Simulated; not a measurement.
# YTi2Ga4: a trial structure relaxed, part 2 of 3

Aim: relax YTi2Ga4 from this start, K4ZnP2 type (R-3m, No. 166), and see where it ends.

DFT PBEsol, scalar-relativistic, plane waves, PAW.

### Step 3. Coarse relaxation

input.yaml, as its differences from that of step 2:

```diff
@@ -26 +26,6 @@
   eigenvalues: true
+relax:
+  adjacent_minimum: "off"
+  f_tol: 0.04
+  max_steps: 70
+  cell: { stress_tol: 0.4 }
```

Launch:

```
> dft run input.yaml --threads 1 --pin off --max-ram 2560MiB --backend cpu --events-out ev --progress --plain --runs-dir out
```

The program printed:

```text
Warning: RAYON_NUM_THREADS=1 ignored (pool sized by the plan → 1); use --threads N
basis.fft_grid_basis auto: the FFT boxes are laid along the combinations [[1, 0, -1], [0, 1, -1], [0, 0, 1]] of the cell's own vectors, 4.713, 4.713 and 7.734 Å long. The dense box has 32×32×54 points. Along the cell's own vectors, as sized, it would have 54×54×54, 2.85 times as many. Of the 12 symmetry operations that the crystal satisfies within crystal.symmetry.tolerance (time reversal apart; of a slab, those that keep its plane) the dense box along the cell's own vectors carries 12, and the one as laid loses 8 of those. basis.fft_grid_basis: typed keeps the cell's own vectors: state it where this run's energies or levels are differenced outside the engine with another run's, or held beside a run that keeps those vectors.
Engine: dft, x86_64-unknown-linux-gnu
Pseudopotentials: kind: paw
Pseudopotential: Y, paw, valence charge 11, recommended cutoff 420 eV (normal), Y.paw
Pseudopotential: Ti, paw, valence charge 12, recommended cutoff 420 eV (normal), Ti.paw
Pseudopotential: Ga, paw, valence charge 13, recommended cutoff 420 eV (normal), Ga.paw
Functional definition: PBEsol
  exchange = pbesol_x
  correlation = pbesol_c
Crystal: 7 atoms, lattice volume = 139.265 Å³
Basis set: ecut = 420 eV, 2653 PW (Γ), FFT grids on a1−a3, a2−a3, a3, exchange–correlation on 64×64×108 points (8 copies of the dense FFT grid, shifted against one another)
Bands: 53, of which v1, the nominal top of the filled ones, is band 44 counted from 1 (43 counted from 0)
Symmetry: 12 space group operations
Space group: R-3m (ITA 166), of the structure as read, at distance tolerance 5.2e-5 Å
k-points: 32 of 216
Non-local potential: Y, projectors of the file, l = 0: 3, l = 1: 2, l = 2: 2, l = 3: 1
Non-local potential: Ti, projectors of the file, l = 0: 3, l = 1: 2, l = 2: 3, l = 3: 1
Non-local potential: Ga, projectors of the file, l = 0: 2, l = 1: 2, l = 2: 3, l = 3: 1
PAW form: soft (Blöchl's): semilocal exchange-correlation on the pseudo side does not see the compensation charge
PAW frozen core: Y, regenerated for the run's functional, and the local potential with it (the file was generated under x = pbe(κ = 0.804, μ = 0.2195149727645171), c = pbe(β = 0.06672455060314922))
PAW frozen core: Ti, regenerated for the run's functional, and the local potential with it (the file was generated under x = pbe(κ = 0.804, μ = 0.2195149727645171), c = pbe(β = 0.06672455060314922))
PAW frozen core: Ga, regenerated for the run's functional, and the local potential with it (the file was generated under x = pbe(κ = 0.804, μ = 0.2195149727645171), c = pbe(β = 0.06672455060314922))
PAW one-centre angular grid: Y, 590 points (default); XC on 64 Gauss nodes
PAW one-centre angular grid: Ti, 590 points (default); XC on 64 Gauss nodes
PAW one-centre angular grid: Ga, 590 points (default); XC on 64 Gauss nodes
Initial density: superposition of atomic densities (neutral atoms: chi_scale 0, normalization atom), corrected by the library's trained network
Initial wavefunctions: pseudopotential atomic-orbital guess
Functional: x = pbesol(κ = 0.804, μ = 0.12345679012345678), c = pbesol(β = 0.046)
SCF iter   1: F=—  HF=-23707.747855 eV  |F-HF|=—  |Δ(HF+E_count)|=         —  Δρ=4.15e-2  dr2=3.80e0  ethr=1.77e-3  ⟨swp⟩=6.2  Hψ=6378  notcnv=0
preconditioner: auto → LDOS  [metal: Δε(μ)=0.058 eV  Ē_g=13.378 eV  σ=0.100 eV  W_gap=0.32  n_scr=28 (ndim 8)  ℏωp=26.1 eV  f_vac=0.015  D(μ)=3.79/eV (n_scr^D=28)  β→1.0]
SCF iter   2: F=—  HF=-23707.268407 eV  |F-HF|=—  |Δ(HF+E_count)|=   4.79e-1  Δρ=2.57e-2  dr2=1.03e0  ethr=1.77e-3  ⟨swp⟩=3.0  Hψ=3793  notcnv=0  defer=65
SCF iter   3: F=—  HF=-23707.091580 eV  |F-HF|=—  |Δ(HF+E_count)|=   1.77e-1  Δρ=5.05e-3  dr2=4.12e-2  ethr=1.19e-3  ⟨swp⟩=2.9  Hψ=3253  notcnv=0  defer=65
SCF iter   4: F=—  HF=-23707.084381 eV  |F-HF|=—  |Δ(HF+E_count)|=   7.20e-3  Δρ=1.28e-3  dr2=1.79e-3  ethr=4.74e-5  ⟨swp⟩=2.0  Hψ=3106  notcnv=0  defer=68
SCF iter   5: F=—  HF=-23707.083724 eV  |F-HF|=—  |Δ(HF+E_count)|=   6.57e-4  Δρ=4.94e-4  dr2=2.91e-4  ethr=2.06e-6  ⟨swp⟩=2.0  Hψ=2766  notcnv=0  defer=68
SCF iter   6: F=—  HF=-23707.083640 eV  |F-HF|=—  |Δ(HF+E_count)|=   8.35e-5  Δρ=1.44e-4  dr2=2.95e-5  ethr=3.34e-7  ⟨swp⟩=2.0  Hψ=2627  notcnv=0  defer=68
SCF iter   7: F=—  HF=-23707.083644 eV  |F-HF|=—  |Δ(HF+E_count)|=   3.17e-6  Δρ=2.11e-5  dr2=4.11e-7  ethr=3.39e-8  ⟨swp⟩=2.8  Hψ=2897  notcnv=0  defer=68
SCF iter   8: F=-23707.083644 eV  HF=-23707.083644 eV  |F-HF|=1.52e-8  |Δ(HF+E_count)|=   1.27e-7  Δρ=5.43e-6  dr2=3.24e-8  ethr=1.15e-10  ⟨swp⟩=10.8  Hψ=7039  notcnv=0
SCF 1 converged in 8 iterations: F = -23707.083644 eV  dr2 = 3.24e-8
relax step   1: F+E_penalty+E_count = -23707.08364374 eV  Δ(F+E_penalty+E_count) = +0.000e0 eV  max|allowed force component| = 1.406e1 eV/Å  Δτ_max = 0.0000 Å  P = +16.275 GPa  Ω = 139.265 Å³  (8 SCF iters, dr2 threshold 1.00e-7 eV, accepted)
Crystal: 7 atoms, lattice volume = 141.511 Å³
Basis set: ecut = 420 eV, 2761 PW (Γ), FFT grids on a1−a3, a2−a3, a3, exchange–correlation on 64×64×108 points (8 copies of the dense FFT grid, shifted against one another)
Initial density: handed on by an earlier stage of this run
Initial wavefunctions: those handed on with the density
SCF iter   1: F=—  HF=-23712.690586 eV  |F-HF|=—  |Δ(HF+E_count)|=         —  Δρ=3.85e-2  dr2=6.98e0  ethr=3.10e-3  ⟨swp⟩=7.3  Hψ=7165  notcnv=0
preconditioner: auto → Kerker (q_TF=auto, 2.516 Å⁻¹)  [metal: Δε(μ)=0.012 eV  Ē_g=13.153 eV  σ=0.100 eV  W_gap=0.07  n_scr=34 (ndim 8)  ℏωp=25.9 eV  f_vac=0.009  D(μ)=8.49/eV (n_scr^D=90)]
SCF iter   2: F=—  HF=-23711.893936 eV  |F-HF|=—  |Δ(HF+E_count)|=   7.97e-1  Δρ=2.24e-2  dr2=2.73e0  ethr=3.10e-3  ⟨swp⟩=2.0  Hψ=2296  notcnv=0  defer=69
SCF iter   3: F=—  HF=-23711.452127 eV  |F-HF|=—  |Δ(HF+E_count)|=   4.42e-1  Δρ=5.93e-3  dr2=4.43e-2  ethr=3.10e-3  ⟨swp⟩=2.6  Hψ=2499  notcnv=0  defer=69
SCF iter   4: F=—  HF=-23711.441961 eV  |F-HF|=—  |Δ(HF+E_count)|=   1.02e-2  Δρ=2.74e-3  dr2=1.25e-2  ethr=5.10e-5  ⟨swp⟩=2.1  Hψ=3046  notcnv=0  defer=67
SCF iter   5: F=—  HF=-23711.434410 eV  |F-HF|=—  |Δ(HF+E_count)|=   7.55e-3  Δρ=8.90e-4  dr2=5.43e-3  ethr=1.44e-5  ⟨swp⟩=2.0  Hψ=2945  notcnv=0  defer=67
SCF iter   6: F=—  HF=-23711.433801 eV  |F-HF|=—  |Δ(HF+E_count)|=   6.08e-4  Δρ=4.55e-4  dr2=7.44e-4  ethr=6.25e-6  ⟨swp⟩=2.0  Hψ=1886  notcnv=0  defer=67
SCF iter   7: F=—  HF=-23711.433721 eV  |F-HF|=—  |Δ(HF+E_count)|=   8.03e-5  Δρ=1.75e-4  dr2=1.06e-4  ethr=8.55e-7  ⟨swp⟩=2.0  Hψ=1992  notcnv=0  defer=67
SCF iter   8: F=—  HF=-23711.433672 eV  |F-HF|=—  |Δ(HF+E_count)|=   4.88e-5  Δρ=6.74e-5  dr2=1.02e-5  ethr=1.22e-7  ⟨swp⟩=2.9  Hψ=2841  notcnv=0  defer=67
SCF iter   9: F=—  HF=-23711.433675 eV  |F-HF|=—  |Δ(HF+E_count)|=   2.60e-6  Δρ=4.83e-5  dr2=2.27e-6  ethr=1.17e-8  ⟨swp⟩=2.0  Hψ=2638  notcnv=0  defer=67
SCF iter  10: F=-23711.433672 eV  HF=-23711.433673 eV  |F-HF|=1.04e-7  |Δ(HF+E_count)|=   2.37e-6  Δρ=1.23e-5  dr2=2.18e-7  ethr=8.05e-10  ⟨swp⟩=12.1  Hψ=8692  notcnv=0
SCF 2 converged in 10 iterations: F = -23711.433672 eV  dr2 = 2.18e-7
relax step   2: F+E_penalty+E_count = -23711.43367246 eV  Δ(F+E_penalty+E_count) = -4.350e0 eV  max|allowed force component| = 5.039e0 eV/Å  Δτ_max = 0.1950 Å  P = +4.436 GPa  Ω = 141.511 Å³  energy of the carried Pulay correction = -4.421e-4 eV  (10 SCF iters, dr2 threshold 7.00e-7 eV, accepted)
Crystal: 7 atoms, lattice volume = 135.567 Å³
iter 1 solved again at ethr=1.63e-3 eV; its pass at ethr=3.10e-3 eV (dr2=1.42e0 eV) is discarded
SCF iter   1: F=—  HF=-23713.606470 eV  |F-HF|=—  |Δ(HF+E_count)|=         —  Δρ=1.89e-2  dr2=1.43e0  ethr=1.63e-3  ⟨swp⟩=1.0  Hψ=9444  notcnv=0
preconditioner: auto → Kerker (q_TF=auto, 2.534 Å⁻¹)  [metal: Δε(μ)=0.016 eV  Ē_g=13.004 eV  σ=0.100 eV  W_gap=0.09  n_scr=36 (ndim 8)  ℏωp=26.5 eV  f_vac=0.001  D(μ)=7.60/eV (n_scr^D=66)]
SCF iter   2: F=—  HF=-23713.444777 eV  |F-HF|=—  |Δ(HF+E_count)|=   1.62e-1  Δρ=1.00e-2  dr2=5.06e-1  ethr=1.63e-3  ⟨swp⟩=2.0  Hψ=1844  notcnv=0
SCF iter   3: F=—  HF=-23713.377479 eV  |F-HF|=—  |Δ(HF+E_count)|=   6.73e-2  Δρ=2.31e-3  dr2=1.36e-2  ethr=5.82e-4  ⟨swp⟩=2.6  Hψ=2265  notcnv=0
SCF iter   4: F=—  HF=-23713.375985 eV  |F-HF|=—  |Δ(HF+E_count)|=   1.49e-3  Δρ=1.19e-3  dr2=3.69e-3  ethr=1.56e-5  ⟨swp⟩=2.0  Hψ=2871  notcnv=0  defer=2
SCF iter   5: F=—  HF=-23713.375097 eV  |F-HF|=—  |Δ(HF+E_count)|=   8.89e-4  Δρ=5.60e-4  dr2=9.16e-4  ethr=4.24e-6  ⟨swp⟩=2.0  Hψ=2639  notcnv=0  defer=2
SCF iter   6: F=—  HF=-23713.374748 eV  |F-HF|=—  |Δ(HF+E_count)|=   3.48e-4  Δρ=2.28e-4  dr2=2.13e-4  ethr=1.05e-6  ⟨swp⟩=2.2  Hψ=2793  notcnv=0  defer=2
SCF iter   7: F=—  HF=-23713.374706 eV  |F-HF|=—  |Δ(HF+E_count)|=   4.17e-5  Δρ=8.59e-5  dr2=2.26e-5  ethr=2.45e-7  ⟨swp⟩=2.0  Hψ=1947  notcnv=0  defer=2
SCF iter   8: F=—  HF=-23713.374703 eV  |F-HF|=—  |Δ(HF+E_count)|=   3.15e-6  Δρ=3.19e-5  dr2=2.81e-6  ethr=2.60e-8  ⟨swp⟩=2.0  Hψ=2571  notcnv=0  defer=2
SCF iter   9: F=-23713.374703 eV  HF=-23713.374703 eV  |F-HF|=6.96e-7  |Δ(HF+E_count)|=   7.72e-8  Δρ=1.70e-5  dr2=3.61e-7  ethr=8.05e-10  ⟨swp⟩=10.2  Hψ=8905  notcnv=0
SCF 3 converged in 9 iterations: F = -23713.374703 eV  dr2 = 3.61e-7
relax step   3: F+E_penalty+E_count = -23713.37470261 eV  Δ(F+E_penalty+E_count) = -1.941e0 eV  max|allowed force component| = 3.517e0 eV/Å  Δτ_max = 0.1964 Å  P = +5.501 GPa  Ω = 135.567 Å³  energy of the carried Pulay correction = +7.439e-4 eV  (9 SCF iters, dr2 threshold 7.00e-7 eV, accepted)
[... from here on, the SCF cycles and remarks between the steps are left out ...]
relax step   4: F+E_penalty+E_count = -23714.85901350 eV  Δ(F+E_penalty+E_count) = -1.484e0 eV  max|allowed force component| = 2.058e0 eV/Å  Δτ_max = 0.1486 Å  P = +4.057 GPa  Ω = 135.943 Å³  energy of the carried Pulay correction = +6.672e-4 eV  (9 SCF iters, dr2 threshold 7.00e-7 eV, accepted)
relax step   5: F+E_penalty+E_count = -23715.89669991 eV  Δ(F+E_penalty+E_count) = -1.038e0 eV  max|allowed force component| = 1.686e0 eV/Å  Δτ_max = 0.1948 Å  P = +1.232 GPa  Ω = 137.692 Å³  energy of the carried Pulay correction = +3.139e-4 eV  (10 SCF iters, dr2 threshold 7.00e-7 eV, accepted)
relax step   6: F+E_penalty+E_count = -23716.81223524 eV  Δ(F+E_penalty+E_count) = -9.155e-1 eV  max|allowed force component| = 1.129e0 eV/Å  Δτ_max = 0.1965 Å  P = -1.180 GPa  Ω = 137.037 Å³  energy of the carried Pulay correction = +4.458e-4 eV  (9 SCF iters, dr2 threshold 7.00e-7 eV, accepted)
relax step   7: F+E_penalty+E_count = -23717.58783558 eV  Δ(F+E_penalty+E_count) = -7.756e-1 eV  max|allowed force component| = 9.281e-1 eV/Å  Δτ_max = 0.1909 Å  P = -2.106 GPa  Ω = 133.224 Å³  energy of the carried Pulay correction = +1.225e-3 eV  (9 SCF iters, dr2 threshold 7.00e-7 eV, accepted)
relax step   8: F+E_penalty+E_count = -23717.95482462 eV  Δ(F+E_penalty+E_count) = -3.670e-1 eV  max|allowed force component| = 2.778e-1 eV/Å  Δτ_max = 0.1965 Å  P = -1.496 GPa  Ω = 128.293 Å³  energy of the carried Pulay correction = +2.267e-3 eV  (8 SCF iters, dr2 threshold 7.00e-7 eV, accepted)
relax step   9: F+E_penalty+E_count = -23717.97683413 eV  Δ(F+E_penalty+E_count) = -2.201e-2 eV  max|allowed force component| = 4.561e-2 eV/Å  Δτ_max = 0.0282 Å  P = +0.840 GPa  Ω = 125.275 Å³  energy of the carried Pulay correction = +2.924e-3 eV  (7 SCF iters, dr2 threshold 7.00e-7 eV, accepted)
relax step  10: F+E_penalty+E_count = -23717.97931127 eV  Δ(F+E_penalty+E_count) = -2.477e-3 eV  max|allowed force component| = 3.882e-2 eV/Å  Δτ_max = 0.0068 Å  P = -0.101 GPa  Ω = 126.387 Å³  energy of the carried Pulay correction = +2.680e-3 eV  (6 SCF iters, dr2 threshold 7.00e-7 eV, accepted)
relax step  11: F+E_penalty+E_count = -23717.99721218 eV  Δ(F+E_penalty+E_count) = -1.790e-2 eV  max|allowed force component| = 3.567e-2 eV/Å  Δτ_max = 0.0000 Å  P = +0.178 GPa  Ω = 126.387 Å³  stress off target by 8.22e-1 GPa  SCF on the basis re-selected at this cell (its energy is not comparable with the rows above)  (7 SCF iters)
relax step  12: F+E_penalty+E_count = -23718.00532450 eV  Δ(F+E_penalty+E_count) = -8.112e-3 eV  max|allowed force component| = 4.687e-2 eV/Å  Δτ_max = 0.0264 Å  P = +0.012 GPa  Ω = 127.100 Å³  energy of the carried Pulay correction = -1.341e-4 eV  (6 SCF iters, dr2 threshold 7.00e-7 eV, accepted)
relax step  13: F+E_penalty+E_count = -23718.00862972 eV  Δ(F+E_penalty+E_count) = -3.305e-3 eV  max|allowed force component| = 6.670e-2 eV/Å  Δτ_max = 0.0617 Å  P = +0.086 GPa  Ω = 127.901 Å³  energy of the carried Pulay correction = -2.844e-4 eV  (7 SCF iters, dr2 threshold 1.37e-7 eV, accepted)
relax step  14: F+E_penalty+E_count = -23718.01096855 eV  Δ(F+E_penalty+E_count) = -2.339e-3 eV  max|allowed force component| = 5.588e-3 eV/Å  Δτ_max = 0.0233 Å  P = +0.004 GPa  Ω = 127.671 Å³  energy of the carried Pulay correction = -2.414e-4 eV  (7 SCF iters, dr2 threshold 2.78e-7 eV, accepted)
iter 1 solved again at ethr=4.98e-8 eV; its pass at ethr=3.10e-3 eV (dr2=4.33e-5 eV) is discarded
SCF iter   1: F=—  HF=-23718.011127 eV  |F-HF|=—  |Δ(HF+E_count)|=         —  Δρ=4.60e-4  dr2=5.79e-6  ethr=4.98e-8  ⟨swp⟩=3.2  Hψ=10724  notcnv=0
preconditioner: auto → Kerker (q_TF=auto, 2.559 Å⁻¹)  [metal: Δε(μ)=0.019 eV  Ē_g=13.311 eV  σ=0.100 eV  W_gap=0.11  n_scr=36 (ndim 8)  ℏωp=27.3 eV  f_vac=0.000  D(μ)=5.76/eV (n_scr^D=42)]
SCF iter   2: F=—  HF=-23718.011269 eV  |F-HF|=—  |Δ(HF+E_count)|=   1.42e-4  Δρ=2.33e-4  dr2=1.51e-6  ethr=6.66e-9  ⟨swp⟩=1.0  Hψ=1696  notcnv=0
SCF iter   3: F=—  HF=-23718.011293 eV  |F-HF|=—  |Δ(HF+E_count)|=   2.40e-5  Δρ=9.66e-6  dr2=3.66e-8  ethr=1.73e-9  ⟨swp⟩=2.2  Hψ=2648  notcnv=0
iter 4 did not close the SCF: its close was put off for the readings that it lacked (scf_convergence_deferred on its scf_iter line)
SCF iter   4: F=-23718.011293 eV  HF=-23718.011293 eV  |F-HF|=5.46e-10  |Δ(HF+E_count)|=   3.40e-8  Δρ=8.40e-7  dr2=1.09e-9  ethr=4.21e-11  ⟨swp⟩=2.0  Hψ=2687  notcnv=0
iter 5 did not close the SCF: its close was put off for the readings that it lacked (scf_convergence_deferred on its scf_iter line)
SCF iter   5: F=-23718.011293 eV  HF=-23718.011293 eV  |F-HF|=2.26e-10  |Δ(HF+E_count)|=  4.73e-11  Δρ=4.93e-7  dr2=5.04e-10  ethr=1.25e-12  ⟨swp⟩=2.1  Hψ=2712  notcnv=0
SCF iter   6: F=-23718.011293 eV  HF=-23718.011293 eV  |F-HF|=3.64e-11  |Δ(HF+E_count)|=  2.55e-11  Δρ=1.26e-7  dr2=4.34e-11  ethr=1.00e-12  ⟨swp⟩=1.7  Hψ=4760  notcnv=0
SCF 15 converged in 6 iterations: F = -23718.011293 eV  dr2 = 4.34e-11
relax step  15: F+E_penalty+E_count = -23718.01129327 eV  Δ(F+E_penalty+E_count) = -3.247e-4 eV  max|allowed force component| = 5.523e-3 eV/Å  Δτ_max = 0.0000 Å  P = +0.006 GPa  Ω = 127.671 Å³  stress off target by 2.40e-2 GPa  SCF on the basis re-selected at this cell (its energy is not comparable with the rows above)  (6 SCF iters)
basis re-selected at this cell: Δ(F+E_penalty+E_count) = -3.247e-4 eV, ΔP = +0.003 GPa vs the last step (what re-selecting the basis moved, of the pressure what is left beyond the Pulay correction that the steps carried, after the strain that the cell walked since its last selection, with what the two solves' SCF thresholds leave and, on support functions, any second-order correction that the steps lacked; it is no measure of the basis error at this ecutwfc). This SCF's stress stands 2.40e-2 GPa from its target on what of the cell is left free (relax.cell.stress_tol is 4.00e-1 GPa) and its largest allowed force component is 5.52e-3 eV/Å (relax.f_tol is 4.00e-2 eV/Å): within both
SCF converged after 6 iterations
Free energy (F): -23718.011293 eV
Harris-Foulkes:  -23718.011293 eV  (|F-HF|=3.64e-11)
Internal energy: -23717.982485 eV  (E = F + TS)
E sigma→0 (E₀):  -23717.996889 eV
Entropy (-TS):   -0.028809 eV (-4.116 meV/atom)
Fermi energy:    11.780341 eV
--- Per-component energies (eV) ---
  E_band       = -485.246818
  E_kinetic    = 1319.957647
  E_local      = -9810.230216  (includes V_loc(G=0)·N_el)
  E_nonlocal   = 1766.103508
  E_hartree    = 4471.256376
  E_xc         = -645.478724
  E_vxc        = -681.671717  (∫ρ·V_xc dr)
  E_paw        = -12605.750630  (= ΣΔE_a)
  E_vpaw       = -2021.918359  (= ΣTr[D̂ρ^β])
  E_aug_tail   = -0.000252  (compensation charges beyond the density's cutoff)
  E_ewald      = -8217.719647
  E_core_change = 3.879453  (= ΣΔE_core)
  E_smearing   = -0.028809  (= −TS)
  E_closure    = 0.000000  (closes the sum)
  Σ components = -23718.011293   (vs F -23718.011293, Δ=0.00e0)
--- Forces (eV/Å), atoms counted from 1 ---
  atom   1  Y     -0.00000000     0.00000000     0.00000000
  atom   2  Ti    -0.00000000    -0.00000000    -0.00471132
  atom   3  Ti     0.00000000     0.00000000     0.00471132
  atom   4  Ga     0.00000000    -0.00000000    -0.00552319
  atom   5  Ga     0.00000000     0.00000000     0.00552319
  atom   6  Ga     0.00000000    -0.00000000    -0.00241890
  atom   7  Ga     0.00000000     0.00000000     0.00241890
  max |Σ_I F_I| component: 4.34e-19 eV/Å
--- Stress (GPa, compression-positive) ---
       -0.002300       0.000000       0.000000
        0.000000      -0.002300       0.000000
        0.000000       0.000000       0.024042
  P = ⅓ Tr σ = 0.0065 GPa (0.065 kbar)
--- Band table (eV; the first three rows and the last of 32) ---
  k-point 0: bands = ["-44.9065", "-44.8420", "-30.4250", "-21.3568", "-21.3568", "-21.2819", "-21.2099", "-21.2099", "-21.1512", "-10.5559", "-10.4403", "-10.4403", "-3.1910", "-3.1910", "-3.1883", "-3.1883", "-3.1225", "-3.1225", "-3.1137", "-3.1137", "-3.0643", "-3.0630", "-2.8367", "-2.8302", "-2.8233", "-2.8233", "-2.8132", "-2.8132", "-2.7540", "-2.7540", "-2.7489", "-2.7489", "1.5479", "2.4328", "6.5310", "8.9890", "10.3014", "10.3014", "10.3081", "10.3081", "11.0760", "11.8773", "11.8773", "12.4819", "12.4819", "12.6508", "12.6508", "13.1979", "13.2561", "13.8201", "14.2080", "14.2080", "14.3121"]
  k-point 1: bands = ["-44.9025", "-44.8456", "-30.4232", "-21.3658", "-21.3630", "-21.3014", "-21.2055", "-21.1920", "-21.1466", "-10.5493", "-10.4741", "-10.4482", "-3.2291", "-3.2252", "-3.2238", "-3.2226", "-3.0980", "-3.0966", "-3.0785", "-3.0724", "-3.0658", "-3.0613", "-2.8573", "-2.8540", "-2.8372", "-2.8247", "-2.8061", "-2.7981", "-2.7312", "-2.7303", "-2.7275", "-2.7266", "1.8886", "2.6749", "6.9171", "8.4712", "9.0859", "9.7308", "9.9321", "10.4796", "11.2230", "11.3288", "11.4106", "11.5707", "12.2312", "12.4877", "13.0632", "13.2833", "13.4806", "13.9025", "14.0686", "14.6555", "14.9629"]
  k-point 2: bands = ["-44.8923", "-44.8551", "-30.4194", "-21.3821", "-21.3744", "-21.3298", "-21.1976", "-21.1650", "-21.1411", "-10.5407", "-10.5358", "-10.4639", "-3.2638", "-3.2593", "-3.2567", "-3.2535", "-3.1357", "-3.1300", "-3.0408", "-3.0397", "-3.0314", "-3.0255", "-2.8750", "-2.8713", "-2.8290", "-2.8246", "-2.7659", "-2.7626", "-2.7114", "-2.7094", "-2.7054", "-2.7003", "2.8699", "3.3767", "6.5532", "6.8925", "8.1572", "9.6316", "9.8120", "9.9141", "10.5860", "10.9450", "11.4372", "11.6847", "11.7341", "12.6051", "13.1158", "13.3218", "13.3828", "13.8550", "13.9759", "14.2389", "15.2744"]
  k-point 31: bands = ["-44.9065", "-44.8420", "-30.4250", "-21.3568", "-21.3568", "-21.2820", "-21.2099", "-21.2099", "-21.1511", "-10.5561", "-10.4403", "-10.4403", "-3.1918", "-3.1918", "-3.1875", "-3.1875", "-3.1210", "-3.1210", "-3.1151", "-3.1151", "-3.0734", "-3.0539", "-2.8365", "-2.8304", "-2.8253", "-2.8253", "-2.8109", "-2.8109", "-2.7546", "-2.7546", "-2.7486", "-2.7486", "1.8547", "2.0138", "7.4490", "7.9421", "10.1131", "10.1131", "10.5780", "10.5780", "10.7899", "11.7451", "11.7451", "12.1985", "12.1985", "12.8125", "13.0340", "13.0340", "13.9430", "14.2245", "14.4089", "14.4089", "14.5263"]
--- Relaxed structure (13 steps of the walk, 13 accepted, 2 SCFs on fresh bases) ---
  F+E_penalty+E_count = -23718.01129327 eV   max|allowed force component| = 5.523e-3 eV/Å   (the final SCF, on the basis selected at the relaxed cell)
  cell:  # Å, volume = 127.6711 Å³
    - [2.066203079078347, 1.192922903926192, 8.632887542594807]
    - [-2.066203079078347, 1.192922903926192, 8.632887542594807]
    - [-1.256117290456146e-33, -2.3858458077927613, 8.632887542603045]
  atoms:
    - { symbol: Y, position: [-6.703578498716121e-20, -6.703578498716119e-20, -6.70357849677274e-20] }
    - { symbol: Ti, position: [0.13494132766943315, 0.13494132766943315, 0.1349413276694331] }
    - { symbol: Ti, position: [0.865058672330567, 0.865058672330567, 0.8650586723305669] }
    - { symbol: Ga, position: [0.40107724974125075, 0.40107724974125075, 0.4010772497412507] }
    - { symbol: Ga, position: [0.5989227502587494, 0.5989227502587494, 0.5989227502587493] }
    - { symbol: Ga, position: [0.24291367531755687, 0.24291367531755687, 0.2429136753175568] }
    - { symbol: Ga, position: [0.7570863246824434, 0.7570863246824434, 0.7570863246824432] }
```

Wall time 5.1 min (1 thread of Intel Xeon Platinum 8259CL at 2.50GHz (Skylake/Cascade Lake), shared host); peak memory 0.62 GiB.

Step by step:

| step | energy from step 1 (eV/cell) | largest force component (eV/Å) | pressure (GPa) | volume (Å³) |
| --- | --- | --- | --- | --- |
| 1 | 0.0000 | 14.0638 | 16.27 | 139.27 |
| 2 | -4.3500 | 5.0385 | 4.44 | 141.51 |
| 3 | -6.2911 | 3.5172 | 5.50 | 135.57 |
| 4 | -7.7754 | 2.0583 | 4.06 | 135.94 |
| 5 | -8.8131 | 1.6863 | 1.23 | 137.69 |
| 6 | -9.7286 | 1.1289 | -1.18 | 137.04 |
| 7 | -10.5042 | 0.9281 | -2.11 | 133.22 |
| 8 | -10.8712 | 0.2778 | -1.50 | 128.29 |
| 9 | -10.8932 | 0.0456 | 0.84 | 125.27 |
| 10 | -10.8957 | 0.0388 | -0.10 | 126.39 |
| 11 | -10.9136 | 0.0357 | 0.18 | 126.39 |
| 12 | -10.9217 | 0.0469 | 0.01 | 127.10 |
| 13 | -10.9250 | 0.0667 | 0.09 | 127.90 |
| 14 | -10.9273 | 0.0056 | 0.00 | 127.67 |
| 15 | -10.9276 | 0.0055 | 0.01 | 127.67 |

Step 1 is the start. Steps 11, 15 each repeat the geometry before them on a plane-wave basis chosen anew, so the energy can jump there without any move.

Lengths and angles in the start's conventional setting:

|  | before | after | change |
| --- | --- | --- | --- |
| a (Å) | 4.713 | 4.132 | -12.3 % |
| b (Å) | 4.713 | 4.132 | -12.3 % |
| c (Å) | 21.719 | 25.899 | +19.2 % |
| volume (Å³/atom) | 19.90 | 18.24 | -8.3 % |
| shortest distance (Å) | 1.835 | 2.457 | +33.9 % |
| space group (0.01 Å) | R-3m | R-3m | same |

Forces and stress were held to the start's 12 operations: a distortion of lower symmetry was not tested.

(Part 2 of 3 ends here.)
